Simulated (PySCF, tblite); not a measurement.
**C₅H₁₁AsSi: geometry, infrared bands and NMR shifts**

Wanted: the infrared bands and NMR shifts of C₅H₁₁AsSi (`C=C[Si@@H]1CCC[AsH]1`), by calculation.

Programs: tblite 0.8.0 and PySCF 2.14.0, with density-fitted response routines of our own. Each step states its level of theory. These are calculated values for one molecule in the gas phase, unless marked as measured. Atoms are numbered from 0 throughout.

### 1 Starting geometry

18 atoms, charge 0, multiplicity 1; geometry from: force field or distance geometry start.

Bonds of the start (Å): C0–C1 1.33, C1–Si2 1.83, Si2–C3 1.88, C3–C4 1.53, C4–C5 1.52, C5–As6 1.98, As6–Si2 2.29, C0–H7 1.09, C0–H8 1.09, C1–H9 1.08, Si2–H10 1.47, C3–H11 1.10, C3–H12 1.09, C4–H13 1.11, C4–H14 1.11, C5–H15 1.12, C5–H16 1.11, As6–H17 1.57.

### 2 Geometry optimisation with GFN2-xTB

What the job is given:

```
{"job": {"kind": "relax", "xc": "GFN2-xTB", "basis": "xTB"}, "charge": 0, "multiplicity": 1}
C      2.497600     0.676100     0.956400
C      2.335600    -0.361700     0.132900
Si     0.674300    -0.942000    -0.383300
C     -0.282400     0.442400    -1.215200
C     -1.709200     0.402300    -0.650600
C     -1.712600     0.267200     0.867400
As    -0.678700    -1.323700     1.429600
H      3.488700     1.000500     1.261100
H      1.633200     1.221400     1.333100
H      3.210100    -0.900700    -0.212400
H      0.738900    -2.130800    -1.247000
H      0.190900     1.404000    -0.957200
H     -0.287500     0.297900    -2.298000
H     -2.231900     1.336800    -0.950800
H     -2.262800    -0.444600    -1.100800
H     -1.250900     1.171700     1.338900
H     -2.749500     0.180500     1.242500
H     -1.612400    -2.291100     0.621800
```

Started as:

```bash
OMP_NUM_THREADS=1 python probes_run.py task.json out
```

The driver reads the jobs from task.json and runs them one after another.

Output:

```text
step      E/eV     max force
  0    -553.89488    1.421
  1    -553.96203    0.707
  2    -553.99730    0.452
  3    -554.01909    0.352
  4    -554.03407    0.239
  5    -554.03965    0.183
  6    -554.04349    0.126
  7    -554.04587    0.112
  8    -554.04821    0.127
  9    -554.05032    0.144
 10    -554.05232    0.117
 11    -554.05378    0.086
 12    -554.05469    0.076
 13    -554.05537    0.072
 14    -554.05600    0.066
 15    -554.05652    0.057
 16    -554.05692    0.048
 17    -554.05726    0.042
 18    -554.05764    0.051
 19    -554.05800    0.042
 20    -554.05825    0.038
 21    -554.05840    0.031
 22    -554.05854    0.036
 23    -554.05870    0.042
 24    -554.05889    0.042
 25    -554.05906    0.032
 26    -554.05923    0.030
 27    -554.05942    0.033
 28    -554.05969    0.056
 29    -554.06006    0.079
 30    -554.06054    0.090
 31    -554.06109    0.078
 32    -554.06166    0.055
 33    -554.06216    0.069
 34    -554.06263    0.059
 35    -554.06316    0.062
 36    -554.06386    0.072
 37    -554.06468    0.080
 38    -554.06548    0.085
 39    -554.06616    0.059
 40    -554.06673    0.077
 41    -554.06730    0.074
 42    -554.06799    0.083
 43    -554.06883    0.087
 44    -554.06982    0.094
 45    -554.07093    0.106
 46    -554.07163    0.091
 47    -554.07260    0.099
 48    -554.07321    0.059
 49    -554.07395    0.056
 50    -554.07444    0.068
 51    -554.07553    0.086
 52    -554.07642    0.073
 53    -554.07717    0.059
 54    -554.07782    0.062
 55    -554.07869    0.098
 56    -554.07998    0.121
 57    -554.08169    0.123
 58    -554.08393    0.081
 59    -554.08469    0.061
 60    -554.08563    0.078
 61    -554.08632    0.051
 62    -554.08681    0.040
 63    -554.08705    0.038
 64    -554.08727    0.036
 65    -554.08746    0.036
 66    -554.08766    0.039
 67    -554.08788    0.033
 68    -554.08809    0.037
 69    -554.08826    0.036
 70    -554.08844    0.033
 71    -554.08868    0.038
 72    -554.08895    0.039
 73    -554.08922    0.041
 74    -554.08942    0.039
 75    -554.08963    0.040
 76    -554.08988    0.038
 77    -554.09025    0.042
 78    -554.09057    0.035
 79    -554.09084    0.041
 80    -554.09118    0.048
 81    -554.09155    0.085
 82    -554.09240    0.113
 83    -554.09357    0.114
 84    -554.09477    0.056
 85    -554.09494    0.083
 86    -554.09563    0.047
 87    -554.09608    0.049
 88    -554.09686    0.055
 89    -554.09732    0.071
 90    -554.09765    0.046
 91    -554.09788    0.053
 92    -554.09815    0.049
 93    -554.09842    0.070
 94    -554.09869    0.032
 95    -554.09885    0.028
 96    -554.09896    0.024
 97    -554.09905    0.024
 98    -554.09916    0.023
 99    -554.09924    0.021
100    -554.09932    0.021
101    -554.09937    0.017
102    -554.09942    0.021
103    -554.09948    0.021
104    -554.09957    0.015
105    -554.09968    0.021
106    -554.09981    0.025
107    -554.09994    0.030
108    -554.10008    0.033
109    -554.10025    0.032
110    -554.10044    0.028
111    -554.10059    0.018
112    -554.10066    0.015
113    -554.10069    0.011
114    -554.10071    0.008
```

Relaxation path: (not every step is listed)

```tsv
step	energy from step 0 (eV)	largest force (eV/Å)
0	0.0000	1.4212
1	-0.0672	0.7067
2	-0.1024	0.4522
3	-0.1242	0.3518
4	-0.1392	0.2391
5	-0.1448	0.1833
6	-0.1486	0.1262
7	-0.1510	0.1116
8	-0.1533	0.1268
18	-0.1628	0.0508
28	-0.1648	0.0555
38	-0.1706	0.0853
48	-0.1783	0.0586
58	-0.1891	0.0809
68	-0.1932	0.0366
78	-0.1957	0.0354
88	-0.2020	0.0551
98	-0.2043	0.0228
108	-0.2052	0.0333
109	-0.2054	0.0321
110	-0.2056	0.0277
111	-0.2057	0.0185
112	-0.2058	0.0148
113	-0.2058	0.0107
114	-0.2058	0.0084
```

Distances of close pairs at the start and the end, largest changes first:

```tsv
bond	before (Å)	after (Å)	change (Å)
As6–H17	1.569	1.510	-0.059
C1–Si2	1.834	1.889	+0.055
Si2–As6	2.294	2.338	+0.044
Si2–C3	1.877	1.918	+0.041
C5–H15	1.120	1.097	-0.023
C4–H13	1.112	1.095	-0.017
C0–C1	1.335	1.322	-0.013
C4–H14	1.107	1.096	-0.012
```

The end geometry stands in the next job.

### 3 Infrared spectrum with GFN2-xTB

What the job is given:

```
{"job": {"kind": "ir", "xc": "GFN2-xTB", "basis": "xTB"}, "charge": 0, "multiplicity": 1}
C      2.793577     0.258533     1.232030
C      2.386753    -0.102446     0.027366
Si     0.669472    -0.814896    -0.307480
C     -0.398457     0.426865    -1.306271
C     -1.824949     0.298724    -0.786651
C     -1.856624     0.411191     0.733792
As    -0.670456    -0.927418     1.605313
H      3.772859     0.668413     1.428035
H      2.144790     0.153034     2.094141
H      3.062589     0.010441    -0.809809
H      0.829545    -2.052742    -1.101714
H     -0.043464     1.446921    -1.143739
H     -0.369663     0.242670    -2.379165
H     -2.467971     1.066332    -1.230350
H     -2.226953    -0.676303    -1.083482
H     -1.509532     1.406184     1.036888
H     -2.880608     0.307062     1.106071
H     -1.419666    -2.116245     1.053374
```

Output:

```text
mode    cm-1     km/mol
  1      35.6      0.03
  2      70.5      0.12
  3     104.5      0.67
  4     169.3      3.70
  5     256.6      2.58
  6     261.3      0.58
  7     331.5      1.17
  8     372.0      4.61
  9     439.6      6.98
 10     478.5     17.76
 11     539.1     23.06
 12     574.0    140.44
 13     631.1     88.75
 14     641.1     41.98
 15     666.9     37.69
 16     682.4     69.87
 17     731.8    152.57
 18     782.9     33.80
 19     823.6     41.77
 20     916.0     14.41
 21     944.5      2.54
 22     961.8     40.46
 23     996.7     16.10
 24    1017.7     11.38
 25    1046.6     11.26
 26    1098.0      0.69
 27    1130.7     10.50
 28    1208.8      0.52
 29    1255.6      4.90
 30    1260.4      3.76
 31    1279.1      2.09
 32    1336.0      2.69
 33    1410.4      3.81
 34    1462.0      0.14
 35    1477.5      2.05
 36    1501.1      1.07
 37    1668.4     10.23
 38    1860.6    681.88
 39    2105.4    392.69
 40    2902.1     40.27
 41    2920.3     75.56
 42    2930.8     46.24
 43    2942.2     76.27
 44    2961.4     56.18
 45    2996.8     27.93
 46    3015.9     43.28
 47    3040.5     49.30
 48    3078.1     69.22
```

The strongest bands and the atoms that carry them (share of the mass-weighted mode):

```tsv
cm⁻¹	km/mol	atoms
574	140.4	H10 81 %
631	88.8	H10 76 %
682	69.9	C3 31 %, Si2 24 %, H17 16 %
732	152.6	Si2 36 %, C1 22 %
1861	681.9	H17 98 %
2105	392.7	H10 97 %
2920	75.6	H13 50 %, H14 36 %
2942	76.3	H14 40 %, H13 38 %, H16 15 %
```

### 4 NMR shieldings: PBE0/pcSseg-1

The job, as its differences from that of step 3:

```diff
@@ -1,2 +1,2 @@
-{"job": {"kind": "ir", "xc": "GFN2-xTB", "basis": "xTB"}, "charge": 0, "multiplicity": 1}
+{"job": {"kind": "nmr", "xc": "PBE0", "basis": "pcSseg-1"}, "charge": 0, "multiplicity": 1}
 C      2.793577     0.258533     1.232030
```

Level: GIAO PBE0/pcSseg-1 NMR shielding, non-relativistic, gas phase.

Output:

```text
coarse grid: 66840 points
cycle   1  E = -2721.5450984716  dE = -2.031e-01  |g| = 7.863e-01  |ddm| = 3.945e+00
cycle   2  E = -2721.5261064031  dE =  1.899e-02  |g| = 6.876e-01  |ddm| = 8.719e-01
cycle   3  E = -2721.6019805904  dE = -7.587e-02  |g| = 1.497e-01  |ddm| = 6.431e-01
cycle   4  E = -2721.6075676330  dE = -5.587e-03  |g| = 4.580e-02  |ddm| = 1.894e-01
cycle   5  E = -2721.6081037407  dE = -5.361e-04  |g| = 1.084e-02  |ddm| = 4.640e-02
cycle   6  E = -2721.6081333479  dE = -2.961e-05  |g| = 3.378e-03  |ddm| = 1.190e-02
cycle   7  E = -2721.6081359803  dE = -2.632e-06  |g| = 1.127e-03  |ddm| = 3.554e-03
final grid: 140136 points
cycle   8  E = -2721.6081874433  dE =  3.003e-07  |g| = 1.720e-03  |ddm| = 4.336e-03
cycle   9  E = -2721.6081860754  dE =  1.368e-06  |g| = 2.848e-03  |ddm| = 4.208e-03
cycle  10  E = -2721.6081882422  dE = -2.167e-06  |g| = 2.337e-04  |ddm| = 2.509e-03
cycle  11  E = -2721.6081882570  dE = -1.483e-08  |g| = 2.653e-05  |ddm| = 2.326e-04
cycle  12  E = -2721.6081882571  dE = -1.246e-10  |g| = 6.571e-06  |ddm| = 2.981e-05
converged SCF energy = -2721.6081882571

GIAO shielding tensors (ppm)
atom      isotropic    diamagn.    paramagn.     s11        s22        s33       span
  0 C       44.768     253.711    -208.942    -77.860     48.835    163.331    241.191
  1 C       43.817     261.087    -217.270    -76.438     30.053    177.837    254.275
  2 Si     346.283     880.900    -534.617    261.496    373.577    403.776    142.281
  3 C      166.028     253.207     -87.179    150.662    163.708    183.715     33.053
  4 C      149.555     248.076     -98.521    130.064    144.854    173.747     43.682
  5 C      156.590     248.867     -92.277    132.608    160.093    177.070     44.462
  6 As    1782.797    2879.018   -1096.221   1569.892   1672.805   2105.692    535.800
  7 H       25.337      27.684      -2.346     22.837     24.263     28.911      6.074
  8 H       25.144      31.927      -6.783     22.286     22.376     30.770      8.483
  9 H       24.943      29.935      -4.992     22.948     24.274     27.607      4.659
 10 H       26.524      29.205      -2.681     23.099     23.924     32.551      9.452
 11 H       31.163      32.548      -1.385     26.605     28.670     38.213     11.609
 12 H       30.087      31.011      -0.924     24.931     27.501     37.830     12.899
 13 H       29.085      29.474      -0.389     22.696     26.994     37.565     14.868
 14 H       30.524      31.263      -0.739     26.105     28.178     37.289     11.184
 15 H       30.506      31.326      -0.820     24.889     28.146     38.484     13.595
 16 H       29.419      29.809      -0.391     22.650     27.520     38.086     15.437
 17 H       29.665      30.774      -1.109     22.951     23.925     42.119     19.168
```

Run time: 78 s. Hardware: 1 thread of Arm Neoverse N1, shared host; peak memory 0.87 GiB.

Shifts follow as δ = σ(reference) − σ, with reference shieldings (ppm) from runs at the same level and on the same kind of geometry: 1H TMS 31.72, 13C TMS 186.9, 29Si TMS 349.2, 75As AsH3 1989. The references are single molecules in the gas phase. Shifts against hydride references such as AlH4− lie on their own scale.

```tsv
atoms	environment	σ (ppm)	δ (ppm)
C1	alkene CH	43.8	143.1
C0	terminal =CH2 carbon	44.8	142.2
C4	sp3 CH2 in a ring	149.6	37.4
C5	sp3 CH2 bonded to As	156.6	30.3
C3	sp3 CH2 bonded to Si	166.0	20.9
H9	hydrogen on an alkene CH	24.94	6.77
H8	hydrogen on a terminal =CH2 carbon	25.14	6.57
H7	hydrogen on a terminal =CH2 carbon	25.34	6.38
H10	hydrogen on a silicon bonded to 2 C, As, in a 5-membered ring	26.52	5.19
H13	hydrogen on an sp3 CH2 in a ring	29.09	2.63
H16	hydrogen on an sp3 CH2 bonded to As	29.42	2.30
H17	hydrogen on an arsenic bonded to C, Si, in a 5-membered ring	29.66	2.05
H12	hydrogen on an sp3 CH2 bonded to Si	30.09	1.63
H15	hydrogen on an sp3 CH2 bonded to As	30.51	1.21
H14	hydrogen on an sp3 CH2 in a ring	30.52	1.19
H11	hydrogen on an sp3 CH2 bonded to Si	31.16	0.55
Si2	silicon bonded to 2 C, As, H, in a 5-membered ring	346.3	2.9
As6	arsenic bonded to C, Si, H, in a 5-membered ring	1783	206
```

Charges from the same density, by scheme (e):

```tsv
atoms	Mulliken	IAO	Hirshfeld	ESP fit
C0	-0.16	-0.28	-0.09	-0.17
C1	-0.49	-0.41	-0.14	-0.43
Si2	0.83	0.68	0.29	0.63
C3	-0.51	-0.53	-0.16	-0.32
C4	-0.22	-0.24	-0.07	0.04
C5	-0.35	-0.42	-0.11	0.01
As6	-0.30	0.06	0.07	-0.30
```

Mayer bond orders: C0–C1 1.99, C1–Si2 0.89, Si2–C3 0.90, C3–C4 1.04, C4–C5 1.01, C5–As6 1.00, As6–Si2 0.91.

Ring of atoms Si2, C3, C4, C5, As6: NICS(0) -5.5, NICS(1) -4.4, NICS(1)zz -1.9 ppm (means of both faces).

### 5 Results

```
                                 quantity                                                                 value
strongest single infrared mode (GFN2-xTB)                                                 1861 cm⁻¹, 682 km/mol
             zero-point energy (GFN2-xTB)                                                         87.7 kcal/mol
   13C shifts against TMS (PBE0/pcSseg-1)                                    143.1, 142.2, 37.4, 30.3, 20.9 ppm
    1H shifts against TMS (PBE0/pcSseg-1)  6.77, 6.57, 6.38, 5.19, 2.63, 2.30, 2.05, 1.63, 1.21, 1.19, 0.55 ppm
  29Si shifts against TMS (PBE0/pcSseg-1)                                                               2.9 ppm
 75As shifts against AsH3 (PBE0/pcSseg-1)                                                               206 ppm
```

Over 114 steps the energy fell by 0.206 eV; of the close pairs, As6–H17 changed most, 1.569 to 1.510 Å. All 48 modes are real, so the xTB geometry is a minimum. The strongest single mode, at 1861 cm⁻¹, moves mainly H17. GFN2-xTB is a fitted tight-binding method: band positions and strengths are rough. Its intensities can rank the bands wrongly. The most deshielded carbon is C1 (alkene CH), at 143.1 ppm: as expected for a trigonal carbon in a double bond. The most deshielded hydrogen is H9 (hydrogen on an alkene CH), at 6.77 ppm: olefinic region. At PBE0/pcSseg-1: Shielding is most anisotropic at As6 (span 536 ppm, paramagnetic term -1096 ppm). Spin-orbit coupling is left out, which matters for shieldings and couplings at and beside the heavy atoms.
